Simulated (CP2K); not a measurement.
**BClF2 (SMILES FB(F)Cl) at GFN1-xTB**

What is the vertical ionisation energy of BClF2 at GFN1-xTB? 

The results are computed with CP2K 2026.2.

4 further runs of the same task are left out: 2 that didn't finish, 2 set aside as unsound or not needed.

### 1 The system as given

The species is BClF2 (4 atoms), meant as a singlet with charge 0. As SMILES, `FB(F)Cl`. Geometry: relaxed at PBE0-D4/def2-TZVP.

Bond lengths: F1–B2 1.310 Å, B2–F3 1.310 Å, B2–Cl4 1.740 Å. Angles: F1–B2–F3 119.0°, F1–B2–Cl4 120.5°, F3–B2–Cl4 120.5°.

### 2 The energy at GFN1-xTB

The input, qs.inp:

```
&GLOBAL
    PROJECT_NAME qs
    RUN_TYPE ENERGY
    PRINT_LEVEL MEDIUM
&END GLOBAL

&FORCE_EVAL
    METHOD QS
    &DFT
        &QS
            METHOD XTB
            EPS_DEFAULT 1.0E-10
            &XTB
                GFN_TYPE 1
                CHECK_ATOMIC_CHARGES F
            &END XTB
        &END QS
        # cluster boundary conditions
        &POISSON
            PERIODIC NONE
            POISSON_SOLVER ANALYTIC
        &END POISSON
        # self-consistent field
        &SCF
            SCF_GUESS ATOMIC
            EPS_SCF 1.0E-07
            MAX_SCF 80
            &DIAGONALIZATION
                ALGORITHM STANDARD
            &END DIAGONALIZATION
            &MIXING
                METHOD BROYDEN_MIXING
                ALPHA 0.3
                NBUFFER 8
            &END MIXING
        &END SCF
        &PRINT
            &MOMENTS
                PERIODIC F
                REFERENCE COM
                MAX_MOMENT 1
            &END MOMENTS
            &MO ON
                ENERGIES T
                OCCUPATION_NUMBERS T
                NDIGITS 6
                &EACH
                    QS_SCF 0
                &END EACH
                ADD_LAST NUMERIC
            &END MO
            &HIRSHFELD OFF
            &END HIRSHFELD
        &END PRINT
    &END DFT
    # atoms, cell and kinds
    &SUBSYS
        &CELL
            ABC 12.3 12.1 11.5
            PERIODIC NONE
        &END CELL
        &COORD
            F     -0.173700    -1.254300    -0.546300
            B     -0.067100    -0.041300    -0.062000
            F     -1.011600     0.830100    -0.317700
            Cl     1.307900     0.405300     0.905700
        &END COORD
        &TOPOLOGY
            &CENTER_COORDINATES
            &END CENTER_COORDINATES
        &END TOPOLOGY
    &END SUBSYS
&END FORCE_EVAL
```

Started as:

```console
$ OMP_NUM_THREADS=1 cp2k.psmp -i qs.inp -o qs.out
```

The program printed:

```text
CP2K| version string:                                       CP2K version 2026.2
[...]
 GLOBAL| Method name                                                        CP2K
[...]
 GLOBAL| Run type                                                         ENERGY
[...]
                             - Atoms:                                          4
[...]
                             - Spherical basis functions:                     21
[...]
 Number of electrons:                                                         24
[...]
     1 NoMix/Diag. 0.30E+00    0.0     0.89095265       -15.9113699716 -1.59E+01
[...]
    18 Broy./Diag. 0.30E+00    0.0     0.00000007       -16.0616625437 -2.66E-07
  *** SCF run converged in    18 steps ***
[...]
 TB_DIPOLE| Moment [Debye]          0.47572573       0.15530747       0.33531983
 TB_DIPOLE| Derivative [a.u.]       0.00000000       0.00000000       0.00000000
[...]
 ENERGY| Total FORCE_EVAL ( QS ) energy [hartree]            -16.061662543735501
[...]
```

It took 0.35 s on 1 thread of Arm Neoverse V1, shared host.

### 3 The doublet cation, same level

The input, mol.inp:

```
&GLOBAL
  PROJECT mol
  RUN_TYPE ENERGY
  PRINT_LEVEL MEDIUM
&END GLOBAL

&FORCE_EVAL
  METHOD Quickstep
  &DFT
    CHARGE 1
    MULTIPLICITY 2
    LSD T
    &QS
      METHOD XTB
      EPS_DEFAULT 1.0E-10
      &XTB
        GFN_TYPE 1
        CHECK_ATOMIC_CHARGES F
      &END XTB
    &END QS
    # cluster boundary conditions
    &POISSON
      PERIODIC NONE
      POISSON_SOLVER ANALYTIC
    &END POISSON
    &SCF
      SCF_GUESS ATOMIC
      EPS_SCF 1.0E-07
      MAX_SCF 80
      &DIAGONALIZATION
        ALGORITHM STANDARD
      &END DIAGONALIZATION
      &MIXING
        METHOD BROYDEN_MIXING
        ALPHA 0.3
        NBUFFER 8
      &END MIXING
    &END SCF
    &PRINT
      &MOMENTS
        PERIODIC F
        REFERENCE COM
        MAX_MOMENT 1
      &END MOMENTS
      &MO ON
        ENERGIES T
        OCCUPATION_NUMBERS T
        NDIGITS 6
        &EACH
          QS_SCF 0
        &END EACH
        ADD_LAST NUMERIC
      &END MO
      &HIRSHFELD OFF
      &END HIRSHFELD
    &END PRINT
  &END DFT
  # structure
  &SUBSYS
    # box in angstrom
    &CELL
      ABC 12.3 12.1 11.5
      PERIODIC NONE
    &END CELL
    &COORD
      F     -0.173700    -1.254300    -0.546300
      B     -0.067100    -0.041300    -0.062000
      F     -1.011600     0.830100    -0.317700
      Cl     1.307900     0.405300     0.905700
    &END COORD
    &TOPOLOGY
      &CENTER_COORDINATES
      &END CENTER_COORDINATES
    &END TOPOLOGY
  &END SUBSYS
&END FORCE_EVAL
```

Started as:

```console
$ OMP_NUM_THREADS=1 cp2k.psmp -i mol.inp -o mol.out
```

The program printed:

```text
CP2K| version string:                                       CP2K version 2026.2
[...]
 GLOBAL| Method name                                                        CP2K
[...]
 GLOBAL| Run type                                                         ENERGY
[...]
                             - Atoms:                                          4
[...]
                             - Spherical basis functions:                     21
[...]
 Number of electrons:                                                         12
[...]
     1 NoMix/Diag. 0.30E+00    0.0     0.82352828       -15.2596928106 -1.53E+01
[...]
    78 Broy./Diag. 0.30E+00    0.0     0.00000010       -15.4305794733  1.04E-08
  *** SCF run converged in    78 steps ***
[...]
 TB_DIPOLE| Moment [Debye]          3.22838174       1.04908926       2.27260349
 TB_DIPOLE| Derivative [a.u.]       0.00000000       0.00000000       0.00000000
[...]
 ENERGY| Total FORCE_EVAL ( QS ) energy [hartree]            -15.430579473338600
[...]
```

Wall time 0.45 s (1 thread of Arm Neoverse V1, shared host).

### 4 Outcome

Level: GFN1-xTB.

```
                                                quantity         value
                             singlet BClF2: total energy  -16.06166 Eh
singlet BClF2: dipole moment (from atomic charges alone)        0.60 D
                              singlet BClF2: HOMO energy     -13.37 eV
                        singlet BClF2: dispersion energy  -1.92 kJ/mol
                            doublet cation: total energy  -15.43058 Eh
      doublet cation: HOMO energy (highest over α and β)     -21.28 eV
                       doublet cation: dispersion energy  -1.92 kJ/mol
      vertical ionisation energy (to the doublet cation)     17.173 eV
```

In words: Removing an electron at fixed nuclei costs 17.17 eV (1657 kJ/mol). xTB total energies overstate such differences by several eV unless an empirical shift is taken off; none is applied here. The dipole (singlet BClF2) comes from point charges on the atoms alone, without atomic dipoles, so it is partial.
